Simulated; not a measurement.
# HfSn2Te6: further runs on a relaxed guess, part 2 of 3

This session takes a relaxed cell of HfSn2Te6 and sets out to see whether it has a gap, which orbitals make up the states near it and how charge is shared, tighten the relaxation and test it by its phonons.

DFT PBE, scalar-relativistic, plane waves, PAW. Earlier steps stand in the parts before.

**4. Tight relaxation for the response runs, on the response runs' mesh and smearing**

Contents of input.yaml:

```yaml
crystal:
  lattice:
    - [4.0910172947, -2.89e-08, 0.0]
    - [-2.0455086224, 3.542924919, 0.0]
    - [0.0, 0.0, 21.4068219]
  atoms:
    - { symbol: Hf, position: [0.0, 0.0, 0.0] }
    - { symbol: Sn, position: [0.0, 0.0, 0.66264] }
    - { symbol: Sn, position: [0.0, 0.0, 0.33736] }
    - { symbol: Te, position: [0.3333333333, 0.6666666667, 0.746717] }
    - { symbol: Te, position: [0.3333333333, 0.6666666667, 0.080401] }
    - { symbol: Te, position: [0.3333333333, 0.6666666667, 0.421787] }
    - { symbol: Te, position: [0.6666666667, 0.3333333333, 0.919599] }
    - { symbol: Te, position: [0.6666666667, 0.3333333333, 0.253283] }
    - { symbol: Te, position: [0.6666666667, 0.3333333333, 0.578213] }
basis:
  ecutwfc: 420
kpoints:
  mp_grid: { grid: [12, 12, 2] }
hamiltonian:
  xc: pbe
scf:
  occupations: { method: fermi_dirac, width: 0.15 }
output:
  forces: true
  stress: true
  eigenvalues: true
relax:
  adjacent_minimum: "off"
  f_tol: 0.001
  max_steps: 60
  cell: { stress_tol: 0.01 }
```

On the command line:

```bash
$ dft run input.yaml --threads 4 --pin off --max-ram 8192MiB --backend cpu --events-out ev --progress --plain --runs-dir out
```

Output:

```text
Warning: RAYON_NUM_THREADS=4 ignored (pool sized by the plan → 4); use --threads N
band count auto-derived: 92 (N_el = 150.0; filled up to band 75; 90 by the electrons, moments and atoms)
Engine: dft, aarch64-unknown-linux-gnu
Pseudopotentials: kind: paw
Pseudopotential: Hf, paw, valence charge 26, recommended cutoff 420 eV (normal), Hf.paw
Pseudopotential: Sn, paw, valence charge 14, recommended cutoff 420 eV (normal), Sn.paw
Pseudopotential: Te, paw, valence charge 16, recommended cutoff 420 eV (normal), Te.paw
Functional definition: PBE
  parameter kappa = 0.804
  parameter beta = 0.06672455060314922
  exchange = pbe_x(kappa = kappa, mu = beta*pi^2/3)
  correlation = pbe_c(beta = beta)
Crystal: 9 atoms, lattice volume = 310.274 Å³
Basis set: ecut = 420 eV, 6083 PW (Γ), exchange–correlation on 60×60×288 points (8 copies of the dense FFT grid, shifted against one another)
Bands: 92, of which v1, the nominal top of the filled ones, is band 75 counted from 1 (74 counted from 0)
Symmetry: 12 space group operations
Space group: P-3m1 (ITA 164), of the structure as read, at distance tolerance 6.8e-5 Å
k-points: 38 of 288
Non-local potential: Hf, projectors of the file, l = 0: 3, l = 1: 2, l = 2: 2, l = 3: 3
Non-local potential: Sn, projectors of the file, l = 0: 2, l = 1: 2, l = 2: 2, l = 3: 2
Non-local potential: Te, projectors of the file, l = 0: 2, l = 1: 2, l = 2: 2, l = 3: 2
PAW form: soft (Blöchl's): semilocal exchange-correlation on the pseudo side does not see the compensation charge
PAW one-centre angular grid: Hf, 590 points (default); XC on 64 Gauss nodes
PAW one-centre angular grid: Sn, 590 points (default); XC on 64 Gauss nodes
PAW one-centre angular grid: Te, 590 points (default); XC on 64 Gauss nodes
Initial density: superposition of atomic densities (neutral atoms: chi_scale 0, normalization atom), corrected by the library's trained network
Initial wavefunctions: pseudopotential atomic-orbital guess
Functional: x = pbe(κ = 0.804, μ = 0.2195149727645171), c = pbe(β = 0.06672455060314922)
SCF iter   1: F=—  HF=-69652.608975 eV  |F-HF|=—  |Δ(HF+E_count)|=         —  Δρ=1.72e-3  dr2=1.40e-1  ethr=1.77e-3  ⟨swp⟩=7.7  Hψ=13666  notcnv=0  defer=3
preconditioner: auto → LDOS  [metal: Δε(μ)=0.035 eV  Ē_g=10.029 eV  σ=0.150 eV  W_gap=0.06  n_scr=82 (ndim 8)  ℏωp=16.6 eV  f_vac=0.086  D(μ)=3.64/eV (n_scr^D=8)  β→1.0]
SCF iter   2: F=—  HF=-69652.606878 eV  |F-HF|=—  |Δ(HF+E_count)|=   2.10e-3  Δρ=1.05e-3  dr2=1.15e-2  ethr=9.34e-5  ⟨swp⟩=2.0  Hψ=4727  notcnv=0  defer=3
SCF iter   3: F=—  HF=-69652.604839 eV  |F-HF|=—  |Δ(HF+E_count)|=   2.04e-3  Δρ=5.37e-4  dr2=2.78e-3  ethr=7.65e-6  ⟨swp⟩=2.0  Hψ=6137  notcnv=0  defer=3
SCF iter   4: F=—  HF=-69652.604373 eV  |F-HF|=—  |Δ(HF+E_count)|=   4.67e-4  Δρ=9.89e-5  dr2=1.03e-4  ethr=1.85e-6  ⟨swp⟩=2.0  Hψ=5671  notcnv=0  defer=3
SCF iter   5: F=—  HF=-69652.604354 eV  |F-HF|=—  |Δ(HF+E_count)|=   1.88e-5  Δρ=3.93e-5  dr2=1.26e-5  ethr=6.90e-8  ⟨swp⟩=2.0  Hψ=6403  notcnv=0  defer=3
SCF iter   6: F=—  HF=-69652.604498 eV  |F-HF|=—  |Δ(HF+E_count)|=   1.44e-4  Δρ=1.26e-5  dr2=5.58e-7  ethr=8.40e-9  ⟨swp⟩=2.0  Hψ=4665  notcnv=0  defer=3
SCF iter   7: F=-69652.604498 eV  HF=-69652.604498 eV  |F-HF|=1.66e-8  |Δ(HF+E_count)|=   3.61e-7  Δρ=3.56e-6  dr2=5.04e-8  ethr=6.67e-11  ⟨swp⟩=10.5  Hψ=15250  notcnv=0
SCF 1 converged in 7 iterations: F = -69652.604498 eV  dr2 = 5.04e-8
relax step   1: F+E_penalty+E_count = -69652.60449826 eV  Δ(F+E_penalty+E_count) = +0.000e0 eV  max|allowed force component| = 7.644e-2 eV/Å  Δτ_max = 0.0000 Å  P = +0.102 GPa  Ω = 310.274 Å³  (7 SCF iters, dr2 threshold 1.00e-7 eV, accepted)
Crystal: 9 atoms, lattice volume = 307.676 Å³
Basis set: ecut = 420 eV, 5975 PW (Γ), exchange–correlation on 60×60×288 points (8 copies of the dense FFT grid, shifted against one another)
Initial density: handed on by an earlier stage of this run
Initial wavefunctions: those handed on with the density
iter 1 solved again at ethr=5.51e-5 eV; its pass at ethr=3.10e-3 eV (dr2=8.26e-2 eV) is discarded
SCF iter   1: F=—  HF=-69652.609403 eV  |F-HF|=—  |Δ(HF+E_count)|=         —  Δρ=1.59e-3  dr2=8.28e-2  ethr=5.51e-5  ⟨swp⟩=1.0  Hψ=13645  notcnv=0
preconditioner: auto → LDOS  [metal: Δε(μ)=0.023 eV  Ē_g=10.006 eV  σ=0.150 eV  W_gap=0.04  n_scr=82 (ndim 8)  ℏωp=16.7 eV  f_vac=0.075  D(μ)=3.94/eV (n_scr^D=10)  β→1.0]
SCF iter   2: F=—  HF=-69652.608743 eV  |F-HF|=—  |Δ(HF+E_count)|=   6.60e-4  Δρ=1.44e-3  dr2=2.62e-2  ethr=5.51e-5  ⟨swp⟩=2.1  Hψ=4311  notcnv=0
SCF iter   3: F=—  HF=-69652.604104 eV  |F-HF|=—  |Δ(HF+E_count)|=   4.64e-3  Δρ=2.15e-4  dr2=9.09e-4  ethr=1.75e-5  ⟨swp⟩=2.0  Hψ=5378  notcnv=0
SCF iter   4: F=—  HF=-69652.604043 eV  |F-HF|=—  |Δ(HF+E_count)|=   6.12e-5  Δρ=7.47e-5  dr2=3.96e-5  ethr=6.06e-7  ⟨swp⟩=2.0  Hψ=5229  notcnv=0
SCF iter   5: F=—  HF=-69652.604115 eV  |F-HF|=—  |Δ(HF+E_count)|=   7.15e-5  Δρ=2.44e-5  dr2=4.48e-6  ethr=2.64e-8  ⟨swp⟩=2.0  Hψ=6417  notcnv=0
SCF iter   6: F=-69652.604115 eV  HF=-69652.604115 eV  |F-HF|=2.08e-7  |Δ(HF+E_count)|=   3.12e-7  Δρ=8.31e-6  dr2=2.88e-7  ethr=2.43e-10  ⟨swp⟩=6.2  Hψ=16418  notcnv=0
SCF 2 converged in 6 iterations: F = -69652.604115 eV  dr2 = 2.88e-7
relax step   2: F+E_penalty+E_count = -69652.60411491 eV  Δ(F+E_penalty+E_count) = +3.833e-4 eV  max|allowed force component| = 7.847e-2 eV/Å  Δτ_max = 0.0478 Å  P = -0.085 GPa  Ω = 307.676 Å³  energy of the carried Pulay correction = +4.566e-4 eV  (6 SCF iters, dr2 threshold 3.65e-7 eV, rejected (line search))
Crystal: 9 atoms, lattice volume = 309.193 Å³
Basis set: ecut = 420 eV, 6023 PW (Γ), exchange–correlation on 60×60×288 points (8 copies of the dense FFT grid, shifted against one another)
iter 1 solved again at ethr=1.68e-5 eV; its pass at ethr=3.10e-3 eV (dr2=2.52e-2 eV) is discarded
SCF iter   1: F=—  HF=-69652.608467 eV  |F-HF|=—  |Δ(HF+E_count)|=         —  Δρ=8.46e-4  dr2=2.58e-2  ethr=1.68e-5  ⟨swp⟩=2.9  Hψ=15040  notcnv=0
preconditioner: auto → LDOS  [metal: Δε(μ)=0.023 eV  Ē_g=9.997 eV  σ=0.150 eV  W_gap=0.04  n_scr=82 (ndim 8)  ℏωp=16.6 eV  f_vac=0.083  D(μ)=3.66/eV (n_scr^D=8)  β→1.0]
SCF iter   2: F=—  HF=-69652.609044 eV  |F-HF|=—  |Δ(HF+E_count)|=   5.77e-4  Δρ=9.78e-4  dr2=1.53e-2  ethr=1.68e-5  ⟨swp⟩=2.0  Hψ=5192  notcnv=0
SCF iter   3: F=—  HF=-69652.606701 eV  |F-HF|=—  |Δ(HF+E_count)|=   2.34e-3  Δρ=1.66e-4  dr2=3.06e-4  ethr=1.02e-5  ⟨swp⟩=2.0  Hψ=3936  notcnv=0
SCF iter   4: F=—  HF=-69652.606666 eV  |F-HF|=—  |Δ(HF+E_count)|=   3.42e-5  Δρ=4.81e-5  dr2=1.91e-5  ethr=2.04e-7  ⟨swp⟩=2.0  Hψ=5797  notcnv=0
SCF iter   5: F=—  HF=-69652.606695 eV  |F-HF|=—  |Δ(HF+E_count)|=   2.82e-5  Δρ=1.64e-5  dr2=1.11e-6  ethr=1.27e-8  ⟨swp⟩=2.0  Hψ=6444  notcnv=0
SCF iter   6: F=—  HF=-69652.606777 eV  |F-HF|=—  |Δ(HF+E_count)|=   8.28e-5  Δρ=5.95e-6  dr2=1.75e-7  ethr=7.39e-10  ⟨swp⟩=2.1  Hψ=6368  notcnv=0
SCF iter   7: F=—  HF=-69652.606777 eV  |F-HF|=—  |Δ(HF+E_count)|=   2.60e-8  Δρ=1.79e-6  dr2=1.52e-8  ethr=1.17e-10  ⟨swp⟩=2.0  Hψ=6390  notcnv=0
SCF iter   8: F=—  HF=-69652.606777 eV  |F-HF|=—  |Δ(HF+E_count)|=   3.58e-9  Δρ=5.14e-7  dr2=1.09e-9  ethr=1.01e-11  ⟨swp⟩=2.0  Hψ=4710  notcnv=0
SCF iter   9: F=—  HF=-69652.606777 eV  |F-HF|=—  |Δ(HF+E_count)|=  6.40e-10  Δρ=1.21e-7  dr2=4.07e-11  ethr=1.00e-12  ⟨swp⟩=2.0  Hψ=4439  notcnv=0
SCF iter  10: F=—  HF=-69652.606777 eV  |F-HF|=—  |Δ(HF+E_count)|=  4.37e-11  Δρ=4.50e-8  dr2=8.87e-12  ethr=1.00e-12  ⟨swp⟩=7.3  Hψ=15844  notcnv=0
SCF iter  11: F=-69652.606777 eV  HF=-69652.606777 eV  |F-HF|=1.46e-11  |Δ(HF+E_count)|=  1.46e-11  Δρ=1.24e-8  dr2=1.31e-12  ethr=1.00e-12  ⟨swp⟩=6.0  Hψ=13058  notcnv=0
SCF 3 converged in 11 iterations: F = -69652.606777 eV  dr2 = 1.31e-12
relax step   3: F+E_penalty+E_count = -69652.60677742 eV  Δ(F+E_penalty+E_count) = -2.279e-3 eV  max|allowed force component| = 1.036e-2 eV/Å  Δτ_max = 0.0232 Å  P = +0.007 GPa  Ω = 309.193 Å³  energy of the carried Pulay correction = +1.895e-4 eV  (11 SCF iters, accepted)
[... 10 lines left out ...]
relax step   4: F+E_penalty+E_count = -69652.60679651 eV  Δ(F+E_penalty+E_count) = -1.909e-5 eV  max|allowed force component| = 1.062e-2 eV/Å  Δτ_max = 0.0030 Å  P = -0.016 GPa  Ω = 309.133 Å³  energy of the carried Pulay correction = +2.001e-4 eV  (6 SCF iters, dr2 threshold 6.71e-9 eV, accepted)
[... 10 lines left out ...]
relax step   5: F+E_penalty+E_count = -69652.60686070 eV  Δ(F+E_penalty+E_count) = -6.419e-5 eV  max|allowed force component| = 7.531e-4 eV/Å  Δτ_max = 0.0014 Å  P = +0.002 GPa  Ω = 308.890 Å³  energy of the carried Pulay correction = +2.427e-4 eV  (6 SCF iters, dr2 threshold 7.05e-9 eV, accepted)
Initial wavefunctions: pseudopotential atomic-orbital guess (no wavefunctions were taken with the density)
iter 1 solved again at ethr=3.49e-7 eV; its pass at ethr=3.10e-3 eV (dr2=5.24e-4 eV) is discarded
SCF iter   1: F=—  HF=-69652.606521 eV  |F-HF|=—  |Δ(HF+E_count)|=         —  Δρ=4.08e-6  dr2=9.31e-9  ethr=3.49e-7  ⟨swp⟩=4.0  Hψ=22975  notcnv=0
eigensolver tolerance schedule: the retry pair's looser diagonalisation over-reported the residual by 56316.72 of it (diagonalisation noise at an unbounded share of the residual, at the tolerance the schedule requests for it); recorded, not acted on — ethr = c·dr2/N_el stays at c = 1.0e-1
preconditioner: auto → LDOS  [metal: Δε(μ)=0.037 eV  Ē_g=10.004 eV  σ=0.150 eV  W_gap=0.06  n_scr=82 (ndim 8)  ℏωp=16.6 eV  f_vac=0.081  D(μ)=3.69/eV (n_scr^D=10)  β→1.0]
SCF iter   2: F=—  HF=-69652.606632 eV  |F-HF|=—  |Δ(HF+E_count)|=   1.11e-4  Δρ=1.71e-6  dr2=7.09e-9  ethr=6.20e-12  ⟨swp⟩=4.0  Hψ=10090  notcnv=0
SCF iter   3: F=—  HF=-69652.606632 eV  |F-HF|=—  |Δ(HF+E_count)|=   9.36e-9  Δρ=7.77e-7  dr2=3.05e-9  ethr=4.73e-12  ⟨swp⟩=2.3  Hψ=6460  notcnv=0
SCF iter   4: F=—  HF=-69652.606632 eV  |F-HF|=—  |Δ(HF+E_count)|=   1.44e-9  Δρ=2.07e-7  dr2=2.13e-10  ethr=2.04e-12  ⟨swp⟩=2.0  Hψ=6443  notcnv=0
SCF iter   5: F=—  HF=-69652.606632 eV  |F-HF|=—  |Δ(HF+E_count)|=  1.46e-11  Δρ=6.12e-8  dr2=1.22e-11  ethr=1.00e-12  ⟨swp⟩=1.1  Hψ=3500  notcnv=0
SCF iter   6: F=-69652.606632 eV  HF=-69652.606632 eV  |F-HF|=2.91e-11  |Δ(HF+E_count)|=    0.00e0  Δρ=2.47e-8  dr2=3.14e-12  ethr=1.00e-12  ⟨swp⟩=8.1  Hψ=16743  notcnv=0
SCF 6 converged in 6 iterations: F = -69652.606632 eV  dr2 = 3.14e-12
relax step   6: F+E_penalty+E_count = -69652.60663163 eV  Δ(F+E_penalty+E_count) = +2.291e-4 eV  max|allowed force component| = 7.699e-4 eV/Å  Δτ_max = 0.0000 Å  P = +0.002 GPa  Ω = 308.890 Å³  stress off target by 2.35e-3 GPa  SCF on the basis re-selected at this cell (its energy is not comparable with the rows above)  (6 SCF iters)
basis re-selected at this cell: Δ(F+E_penalty+E_count) = +2.291e-4 eV, ΔP = -0.000 GPa vs the last step (what re-selecting the basis moved, of the pressure what is left beyond the Pulay correction that the steps carried, after the strain that the cell walked since its last selection, with what the two solves' SCF thresholds leave and, on support functions, any second-order correction that the steps lacked; it is no measure of the basis error at this ecutwfc). This SCF's stress stands 2.35e-3 GPa from its target on what of the cell is left free (relax.cell.stress_tol is 1.00e-2 GPa) and its largest allowed force component is 7.70e-4 eV/Å (relax.f_tol is 1.00e-3 eV/Å): within both
SCF converged after 6 iterations
Free energy (F): -69652.606632 eV
Harris-Foulkes:  -69652.606632 eV  (|F-HF|=2.91e-11)
Internal energy: -69652.317753 eV  (E = F + TS)
E sigma→0 (E₀):  -69652.462192 eV
Entropy (-TS):   -0.288879 eV (-32.098 meV/atom)
Fermi energy:    8.256628 eV
--- Per-component energies (eV) ---
  E_band       = -2095.450166
  E_kinetic    = 1872.574708
  E_local      = -20943.707217  (includes V_loc(G=0)·N_el)
  E_nonlocal   = -3168.952833
  E_hartree    = 11396.649996
  E_xc         = -1805.657515
  E_vxc        = -1076.489983  (∫ρ·V_xc dr)
  E_paw        = -43178.043480  (= ΣΔE_a)
  E_vpaw       = -1572.173878  (= ΣTr[D̂ρ^β])
  E_aug_tail   = -0.001049  (compensation charges beyond the density's cutoff)
  E_ewald      = -13825.180362
  E_smearing   = -0.288879  (= −TS)
  E_closure    = -0.000000  (closes the sum)
  Σ components = -69652.606632   (vs F -69652.606632, Δ=0.00e0)
--- Forces (eV/Å), atoms counted from 1 ---
  atom   1  Hf    -0.00000000     0.00000000     0.00000000
  atom   2  Sn     0.00000000    -0.00000000    -0.00049928
  atom   3  Sn    -0.00000000     0.00000000     0.00049928
  atom   4  Te     0.00000000    -0.00000000     0.00076994
  atom   5  Te     0.00000000    -0.00000000     0.00004459
  atom   6  Te     0.00000000    -0.00000000     0.00013906
  atom   7  Te    -0.00000000     0.00000000    -0.00004459
  atom   8  Te    -0.00000000     0.00000000    -0.00076994
  atom   9  Te    -0.00000000     0.00000000    -0.00013906
  max |Σ_I F_I| component: 3.76e-18 eV/Å
--- Stress (GPa, compression-positive) ---
        0.002354      -0.000000      -0.000000
       -0.000000       0.002354      -0.000000
       -0.000000      -0.000000       0.000017
  P = ⅓ Tr σ = 0.0016 GPa (0.016 kbar)
--- Band table (eV; the first three rows and the last of 38) ---
  k-point 0: bands = ["-54.7740", "-28.1502", "-28.1502", "-28.1500", "-28.1500", "-28.1441", "-28.1441", "-28.1434", "-28.1434", "-28.1420", "-28.1416", "-28.1378", "-28.1378", "-28.1378", "-28.1378", "-28.1245", "-28.1245", "-28.1245", "-28.1245", "-28.1199", "-28.1199", "-28.0038", "-28.0038", "-28.0005", "-28.0005", "-27.9844", "-27.9844", "-27.9835", "-27.9835", "-27.9742", "-27.9738", "-23.3657", "-23.3622", "-23.3622", "-13.2395", "-13.2395", "-13.2394", "-13.2394", "-13.2127", "-13.2127", "-13.2113", "-13.2113", "-13.2113", "-13.2113", "-4.7670", "-4.7461", "-4.7461", "-4.7364", "-4.7364", "-4.7286", "-4.7286", "-4.0189", "-3.9216", "-3.4470", "-2.8337", "-2.6723", "-2.4053", "2.0015", "2.4562", "4.0565", "6.0974", "6.0974", "6.0987", "6.4874", "7.7364", "7.7572", "7.7572", "7.8115", "7.8115", "8.1871", "8.1871", "8.2728", "8.2728", "8.4225", "8.4225", "8.8610", "9.1620", "9.1620", "9.5581", "9.8022", "10.9391", "11.0703", "11.4472", "11.4472", "11.5817", "11.5817", "12.3445", "12.3445", "12.6412", "12.9049", "14.3609", "14.5540"]
  k-point 1: bands = ["-54.7740", "-28.1502", "-28.1502", "-28.1500", "-28.1500", "-28.1441", "-28.1441", "-28.1434", "-28.1434", "-28.1420", "-28.1416", "-28.1378", "-28.1378", "-28.1378", "-28.1378", "-28.1245", "-28.1245", "-28.1245", "-28.1245", "-28.1199", "-28.1199", "-28.0038", "-28.0038", "-28.0005", "-28.0005", "-27.9844", "-27.9844", "-27.9835", "-27.9835", "-27.9742", "-27.9738", "-23.3657", "-23.3622", "-23.3622", "-13.2395", "-13.2395", "-13.2394", "-13.2394", "-13.2127", "-13.2127", "-13.2113", "-13.2113", "-13.2113", "-13.2113", "-4.7670", "-4.7461", "-4.7461", "-4.7364", "-4.7364", "-4.7286", "-4.7286", "-4.0175", "-3.9241", "-3.4432", "-2.8564", "-2.6410", "-2.4167", "2.0165", "2.4306", "4.0930", "5.8524", "6.0974", "6.0974", "7.0457", "7.2757", "7.7563", "7.7563", "7.8130", "7.8130", "8.1809", "8.1809", "8.2813", "8.2813", "8.4196", "8.4196", "9.1605", "9.1620", "9.1620", "9.3771", "9.8000", "10.9598", "11.0568", "11.4528", "11.4528", "11.5749", "11.5749", "12.3460", "12.3460", "12.6414", "12.9202", "14.2944", "14.4815"]
  k-point 2: bands = ["-54.7739", "-28.1502", "-28.1500", "-28.1500", "-28.1498", "-28.1442", "-28.1441", "-28.1435", "-28.1434", "-28.1419", "-28.1415", "-28.1378", "-28.1378", "-28.1376", "-28.1376", "-28.1246", "-28.1246", "-28.1246", "-28.1246", "-28.1198", "-28.1198", "-28.0036", "-28.0036", "-28.0007", "-28.0003", "-27.9846", "-27.9845", "-27.9835", "-27.9834", "-27.9740", "-27.9737", "-23.3658", "-23.3647", "-23.3629", "-13.2405", "-13.2405", "-13.2382", "-13.2382", "-13.2123", "-13.2123", "-13.2117", "-13.2117", "-13.2112", "-13.2112", "-4.7666", "-4.7465", "-4.7452", "-4.7367", "-4.7364", "-4.7295", "-4.7284", "-3.9527", "-3.8557", "-3.3829", "-2.7841", "-2.6279", "-2.3863", "2.0187", "2.4411", "4.1253", "5.8221", "6.1085", "6.1190", "6.5749", "7.0555", "7.2704", "7.5194", "7.5903", "7.6014", "7.7253", "7.8502", "7.9991", "8.0954", "8.2305", "8.3310", "9.1720", "9.3651", "9.4724", "9.8729", "9.9102", "11.2235", "11.3471", "11.5575", "11.5916", "11.7176", "11.7690", "11.8858", "12.2660", "13.1824", "13.2535", "14.4052", "14.5187"]
  k-point 37: bands = ["-54.7730", "-28.1489", "-28.1484", "-28.1483", "-28.1483", "-28.1449", "-28.1444", "-28.1444", "-28.1436", "-28.1400", "-28.1400", "-28.1362", "-28.1362", "-28.1359", "-28.1359", "-28.1252", "-28.1252", "-28.1252", "-28.1252", "-28.1181", "-28.1181", "-28.0027", "-28.0000", "-28.0000", "-27.9989", "-27.9851", "-27.9851", "-27.9844", "-27.9835", "-27.9720", "-27.9720", "-23.3974", "-23.3974", "-23.3487", "-13.2434", "-13.2434", "-13.2432", "-13.2432", "-13.2120", "-13.2120", "-13.2120", "-13.2120", "-13.1989", "-13.1989", "-4.7612", "-4.7538", "-4.7381", "-4.7381", "-4.7331", "-4.7331", "-4.7286", "-2.1026", "-2.1026", "-2.0368", "-2.0368", "-2.0226", "-2.0226", "0.9428", "0.9631", "4.1710", "4.4252", "4.4252", "4.6676", "4.6857", "4.6857", "4.8470", "4.8470", "4.8529", "5.9483", "6.1839", "6.1839", "6.6829", "6.6829", "7.3033", "7.3033", "8.4043", "8.9176", "9.6546", "10.3089", "10.3089", "11.6083", "11.6083", "11.8813", "11.8813", "12.4904", "12.7444", "12.7744", "12.7744", "13.7471", "14.8245", "14.8245", "14.9021"]
--- Relaxed structure (5 steps of the walk, 4 accepted, 1 SCFs on fresh bases) ---
  F+E_penalty+E_count = -69652.60663163 eV   max|allowed force component| = 7.699e-4 eV/Å   (the final SCF, on the basis selected at the relaxed cell)
  cell:  # Å, volume = 308.8904 Å³
    - [4.084992000988018, -2.8812391669562643e-8, -9.06366536944977e-19]
    - [-2.042495975541746, 3.5377068615180454, 4.531832684724864e-19]
    - [-4.7426900535441455e-18, 3.34513111506971e-26, 21.37427256318365]
  atoms:
    - { symbol: Hf, position: [-5.58933567743758e-35, -3.724806361588763e-35, -2.701200399387336e-20] }
    - { symbol: Sn, position: [1.662024117234662e-19, -1.962041060235251e-34, 0.6630691384915685] }
    - { symbol: Sn, position: [-1.6620241172346633e-19, 1.3982794337189136e-34, 0.3369308615084315] }
    - { symbol: Te, position: [0.33333333333333326, 0.6666666666666666, 0.7479575514129425] }
    - { symbol: Te, position: [0.33333333333333326, 0.6666666666666666, 0.08069890374660262] }
    - { symbol: Te, position: [0.33333333333333326, 0.6666666666666666, 0.4221672458111108] }
    - { symbol: Te, position: [0.6666666666666665, 0.3333333333333333, 0.9193010962533974] }
    - { symbol: Te, position: [0.6666666666666665, 0.3333333333333333, 0.2520424485870575] }
    - { symbol: Te, position: [0.6666666666666665, 0.3333333333333333, 0.5778327541888892] }
```

Run time: 1.8 min. Hardware: 4 threads of Arm Neoverse V2, shared host; peak memory 1.4 GiB.

Relaxation path:

| step | energy from step 1 (eV/cell) | largest force component (eV/Å) | pressure (GPa) | volume (Å³) |
| --- | --- | --- | --- | --- |
| 1 | 0.0000 | 0.0764 | 0.10 | 310.27 |
| 2 | 0.0004 | 0.0785 | -0.09 | 307.68 |
| 3 | -0.0023 | 0.0104 | 0.01 | 309.19 |
| 4 | -0.0023 | 0.0106 | -0.02 | 309.13 |
| 5 | -0.0024 | 0.0008 | 0.00 | 308.89 |
| 6 | -0.0021 | 0.0008 | 0.00 | 308.89 |

Step 1 is the start. Step 6 repeats the geometry before it on a plane-wave basis chosen anew for that cell, so its energy need not be comparable with the rows above. Step 2 was tried and not accepted.

|  | before | after | change |
| --- | --- | --- | --- |
| a (Å) | 4.091 | 4.085 | -0.1 % |
| b (Å) | 4.091 | 4.085 | -0.1 % |
| c (Å) | 21.407 | 21.374 | -0.2 % |
| volume (Å³/atom) | 34.47 | 34.32 | -0.4 % |
| shortest distance (Å) | 2.923 | 2.922 | 0.0 % |
| space group (0.01 Å) | P-3m1 | P-3m1 | same |

Forces and stress were held to the start's 12 operations: a distortion of lower symmetry was not tested.

[end of part 2 of 3]
